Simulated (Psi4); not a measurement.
**UBHLYP/def2-SVPD run of BNH3O2 (SMILES NB([O])O)**

What is the vertical electron affinity of BNH3O2 at UBHLYP/def2-SVPD? 

Program for the calculation: Psi4 1.11.

3 further runs of the same task are left out: 3 set aside as unsound or not needed.

**1. Starting point**

BNH3O2 has 7 atoms, charge 0, and is taken as a doublet. SMILES: `NB([O])O`. The coordinates come from a GFN2-xTB relaxation. This is one conformer, not always the lowest.

Bond lengths: N1–B2 1.506 Å, B2–O3 1.288 Å, B2–O4 1.349 Å, N1–H5 1.012 Å, N1–H6 1.010 Å, O4–H7 0.956 Å. Angles: N1–B2–O3 106.4°, N1–B2–O4 117.0°, O3–B2–O4 136.4°, B2–N1–H5 113.7°, B2–N1–H6 114.1°, B2–O4–H7 114.3°, H5–N1–H6 110.5°.

**2. Energy and forces at UBHLYP/def2-SVPD**

calc.inp reads:

```
memory 1600 MB

molecule {
  0 2
  N
  B 1 1.505519
  O 2 1.287697 1 106.39236
  O 2 1.34917 3 136.43144 1 174.73084
  H 1 1.011505 2 113.736 3 105.88884
  H 1 1.010188 5 110.54255 2 129.8879
  H 4 0.956241 2 114.27954 3 4.31304
  symmetry c1
  no_reorient
  no_com
}

set {
  basis def2-SVPD
  reference uks
  puream true
  e_convergence 1e-09
  d_convergence 1e-08
  scf_type pk
  dft_radial_points 99
  dft_spherical_points 590
  maxiter 200
}

energy_value, wavefunction = gradient('bhhlyp', return_wfn=True)
```

Run with:

```console
$ psi4 -n 1 calc.inp calc.out
```

calc.out:

```text
[...]
  Running in c1 symmetry.
[...]
  Nuclear repulsion =  108.642659503843007
[...]
  Multiplicity = 2
[...]
  Nalpha       = 16
  Nbeta        = 15
[...]
    Number of basis functions: 110
[...]
   @UKS iter   1:  -231.33985401861804   -5.86139e-01   7.55929e-03 DIIS/ADIIS
[...]
   @UKS iter  20:  -231.64339776479312   -1.50635e-12   4.74276e-09 DIIS
[...]
   @S^2 Observed:                7.641964025E-01
[...]
    Orbital Energies [Eh]
    ---------------------
    Alpha Occupied:
       1A    -19.730522     2A    -19.714983     3A    -14.827147
       4A     -7.141638     5A     -1.176982     6A     -1.146630
       7A     -0.987850     8A     -0.668486     9A     -0.598125
      10A     -0.566365    11A     -0.546529    12A     -0.495816
      13A     -0.466498    14A     -0.450227    15A     -0.419211
      16A     -0.366711
    Alpha Virtual:
      17A      0.011951    18A      0.059252    19A      0.097912
      20A      0.106541    21A      0.113079    22A      0.121775
      23A      0.136315    24A      0.145448    25A      0.154645
[...]
  @UKS Final Energy:  -231.64339776479312
   => Energetics <=
    Nuclear Repulsion Energy =            108.6426595038430065
    One-Electron Energy =                -531.7763141825773801
    Two-Electron Energy =                 206.6549466733989391
    DFT Exchange-Correlation Energy =     -15.1646897594576853
    Empirical Dispersion Energy =           0.0000000000000000
    VV10 Nonlocal Energy =                  0.0000000000000000
    Total Energy =                       -231.6433977647931215
[...]
 Multipole Moments:
 ------------------------------------------------------------------------------------
     Multipole            Electronic (a.u.)      Nuclear  (a.u.)        Total (a.u.)
 ------------------------------------------------------------------------------------
 L = 1.  Multiply by 2.5417464519 to convert [e a0] to [Debye]
 Dipole X            :          0.2918818           -0.5425818           -0.2506999
 Dipole Y            :         -0.4029323            0.5182671            0.1153348
 Dipole Z            :          1.8151314           -1.8718482           -0.0567168
 Magnitude           :                                                    0.2817257
[...]
  -Total Gradient:
     Atom            X                  Y                   Z
    ------   -----------------  -----------------  -----------------
       1        0.003739942801     0.003772460913    -0.018423857529
       2        0.000740214499    -0.032875199314     0.049839358456
       3       -0.001468952781     0.029807511038    -0.022369097259
       4       -0.001626899193     0.005659977832    -0.014713892633
       5       -0.003696036989    -0.001013315591     0.001455841693
       6        0.001014956434    -0.003137138415     0.001045593026
       7        0.001296668132    -0.002210915853     0.003157964932
[...]
```

Run time: 54 s. Hardware: 1 thread of Intel Xeon Platinum 8488C (Sapphire Rapids), shared host; peak memory 0.54 GiB.

**3. The singlet anion: a single-point energy at BHLYP/def2-SVPD**

calc.dat reads:

```
memory 1600 mb

molecule {
  -1 1
  N
  B 1 1.505519
  O 2 1.287697 1 106.39236
  O 2 1.34917 3 136.43144 1 174.73084
  H 1 1.011505 2 113.736 3 105.88884
  H 1 1.010188 5 110.54255 2 129.8879
  H 4 0.956241 2 114.27954 3 4.31304
  symmetry c1
}

set basis def2-SVPD
set reference rks
set puream true
set e_convergence 1e-09
set d_convergence 1e-08
set scf_type pk
set dft_radial_points 99
set dft_spherical_points 590

energy('bhhlyp')
```

Run with:

```console
$ psi4 -n 1 calc.dat calc.out
```

calc.out:

```text
[...]
  Running in c1 symmetry.
[...]
  Nuclear repulsion =  108.642659503842992
[...]
  Multiplicity = 1
[...]
  Nalpha       = 16
  Nbeta        = 16
[...]
    Number of basis functions: 110
[...]
   @RKS iter   1:  -231.21613877769195   -4.62424e-01   9.69208e-03 DIIS/ADIIS
[...]
   @RKS iter  13:  -231.71251788568890   -1.77351e-11   4.02501e-09 DIIS
[...]
    Orbital Energies [Eh]
    ---------------------
    Doubly Occupied:
       1A    -19.496227     2A    -19.356265     3A    -14.549760
       4A     -6.864610     5A     -0.951125     6A     -0.789959
       7A     -0.709875     8A     -0.446757     9A     -0.332323
      10A     -0.295666    11A     -0.274532    12A     -0.248158
      13A     -0.178017    14A     -0.135403    15A     -0.094174
      16A     -0.042616
[...]
  @RKS Final Energy:  -231.71251788568890
   => Energetics <=
    Nuclear Repulsion Energy =            108.6426595038429923
    One-Electron Energy =                -540.1434799953334505
    Two-Electron Energy =                 215.1202238032653611
    DFT Exchange-Correlation Energy =     -15.3319211974638030
    Empirical Dispersion Energy =           0.0000000000000000
    VV10 Nonlocal Energy =                  0.0000000000000000
    Total Energy =                       -231.7125178856888965
[...]
 Multipole Moments:
 ------------------------------------------------------------------------------------
     Multipole            Electronic (a.u.)      Nuclear  (a.u.)        Total (a.u.)
 ------------------------------------------------------------------------------------
 L = 1.  Multiply by 2.5417464519 to convert [e a0] to [Debye]
 Dipole X            :          0.2157110           -0.5425818           -0.3268708
 Dipole Y            :          0.5138205            0.5182671            1.0320877
 Dipole Z            :          1.9182772           -1.8718482            0.0464290
 Magnitude           :                                                    1.0836074
[...]
```

Run time: 24 s. Hardware: 1 thread of Intel Xeon Platinum 8488C (Sapphire Rapids), shared host; peak memory 0.54 GiB.

**4. What came out**

At UBHLYP/def2-SVPD:

| quantity | value |
| --- | --- |
| doublet BNH3O2: total energy | -231.64340 Eh |
| doublet BNH3O2: dipole moment | 0.72 D |
| doublet BNH3O2: HOMO energy (highest over α and β) | -9.19 eV |
| doublet BNH3O2: LUMO energy (lowest over α and β) | -2.77 eV |
| doublet BNH3O2: ⟨S²⟩ | 0.764 |
| doublet BNH3O2: largest force on an atom | 3.070 eV/Å |
| singlet anion: total energy | -231.71252 Eh |
| singlet anion: HOMO energy | -1.16 eV |
| singlet anion: LUMO energy | 4.48 eV |
| singlet anion: HOMO–LUMO gap (to an unbound level, set by the basis) | 5.64 eV |
| vertical electron affinity (to the singlet anion) | 1.881 eV |

What this shows: At fixed nuclei the extra electron is bound by 1.88 eV (43 kcal/mol). The largest force (doublet BNH3O2) is 3.07 eV/Å: the shape isn't a stationary point for this species at this level.
